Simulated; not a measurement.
# NaSb2: one candidate of a structure search

Aim: relax a trial structure of NaSb2 and see where it ends.

Program: an electronic-structure code. Level of theory: DFT PBE+D3(BJ), scalar-relativistic, plane waves, PAW. These are calculated values, not measurements.

1 further run of the same task is left out (it didn't finish).

## (1) Starting point

Symmetry: P-3m1, No. 164, trigonal system. The conventional cell has a = 3.775 Å, b = 3.775 Å, c = 5.735 Å, α = 90.00°, β = 90.00°, γ = 120.00°. Na (site symmetry -3m) has 6 Sb at 2.68 Å as nearest neighbours. Around Sb (site symmetry 3m) lie 3 Na at 2.68 Å.

As a file:

```cif
data_structure
_symmetry_space_group_name_H-M 'P-3m1'
_symmetry_Int_Tables_number 164
_cell_length_a 3.7752
_cell_length_b 3.7752
_cell_length_c 5.7346
_cell_angle_alpha 90.000
_cell_angle_beta 90.000
_cell_angle_gamma 120.000
_cell_volume 70.78
loop_
_atom_site_label
_atom_site_type_symbol
_atom_site_symmetry_multiplicity
_atom_site_Wyckoff_symbol
_atom_site_fract_x
_atom_site_fract_y
_atom_site_fract_z
_atom_site_occupancy
Na1 Na 1 b 0.00000 0.00000 0.50000 1
Sb1 Sb 2 d 0.33333 0.66667 0.77116 1
```

Recipe of the guess: close-packed anion layers stacked AB|A, with sites between them filled layer by layer (P-3m1, No. 164). Its size is a rough estimate.

## (2) The guess as it stands, on a coarse mesh

File input.yaml:

```yaml
crystal:
  lattice:
    - [3.77516083, 0.0, 0.0]
    - [-1.88758042, 3.26938518, 0.0]
    - [0.0, 0.0, 5.73463953]
  atoms:
    - { symbol: Na, position: [0.0, 0.0, 0.5] }
    - { symbol: Sb, position: [0.33333333, 0.66666667, 0.77115548] }
    - { symbol: Sb, position: [0.66666667, 0.33333333, 0.22884452] }
basis:
  ecutwfc: 420
kpoints:
  mp_grid: { grid: [6, 6, 4] }
hamiltonian:
  xc: pbe
  dispersion: d3bj
scf:
  occupations: { method: gaussian, width: 0.1 }
  lower_state_search: "off"
output:
  forces: true
  stress: true
  eigenvalues: true
```

Launch:

```bash
> dft run input.yaml --threads 1 --pin off --max-ram 2048MiB --backend cpu --events-out ev --progress --plain --runs-dir out
```

The program printed, shortened:

```text
Warning: RAYON_NUM_THREADS=1 ignored (pool sized by the plan → 1); use --threads N
[...]
Pseudopotentials: kind: paw
Pseudopotential: Na, paw, valence charge 9, recommended cutoff 420 eV (normal), Na.paw
Pseudopotential: Sb, paw, valence charge 15, recommended cutoff 420 eV (normal), Sb.paw
Functional definition: PBE
[...]
Crystal: 3 atoms, lattice volume = 70.780 Å³
Basis set: ecut = 420 eV, 1399 PW (Γ), exchange–correlation on 54×54×80 points (8 copies of the dense FFT grid, shifted against one another)
Bands: 24, of which v1, the nominal top of the filled ones, is band 20 counted from 1 (19 counted from 0)
Symmetry: 12 space group operations
Space group: P-3m1 (ITA 164), of the structure as read, at distance tolerance 4.1e-5 Å
[...]
SCF iter   7: F=-14454.488066 eV  HF=-14454.488066 eV  |F-HF|=1.09e-9  |Δ(HF+E_count)|=   3.50e-8  Δρ=4.89e-6  dr2=1.67e-8  ethr=2.56e-10  ⟨swp⟩=7.4  Hψ=2854  notcnv=0
[...]
SCF converged after 7 iterations
Free energy (F): -14454.488066 eV
[...]
E sigma→0 (E₀):  -14454.483248 eV
Entropy (-TS):   -0.009636 eV (-3.212 meV/atom)
Fermi energy:    9.932206 eV
[...]
--- Forces (eV/Å), atoms counted from 1 ---
  atom   1  Na     0.00000000     0.00000000     0.00000000
  atom   2  Sb    -0.00000000    -0.00000000     3.09054716
  atom   3  Sb     0.00000000     0.00000000    -3.09054716
[...]
--- Stress (GPa, compression-positive) ---
       10.580495      -0.000000       0.000000
        0.000000      10.580495       0.000000
        0.000000       0.000000       6.934497
  P = ⅓ Tr σ = 9.3652 GPa (93.652 kbar)
--- Band table (eV; the first three rows and the last of 24) ---
[... band rows left out ...]
[...]
```

Run time: 2.2 s. Hardware: 1 thread of Arm Neoverse V2, shared host; peak memory 0.33 GiB.

The probe gives pressure 9.4 GPa, largest force 3.09 eV/Å, gap on this mesh none (metal). A guess like this is first relaxed loosely on the coarse mesh.

(Continued in part 2 of 3.)
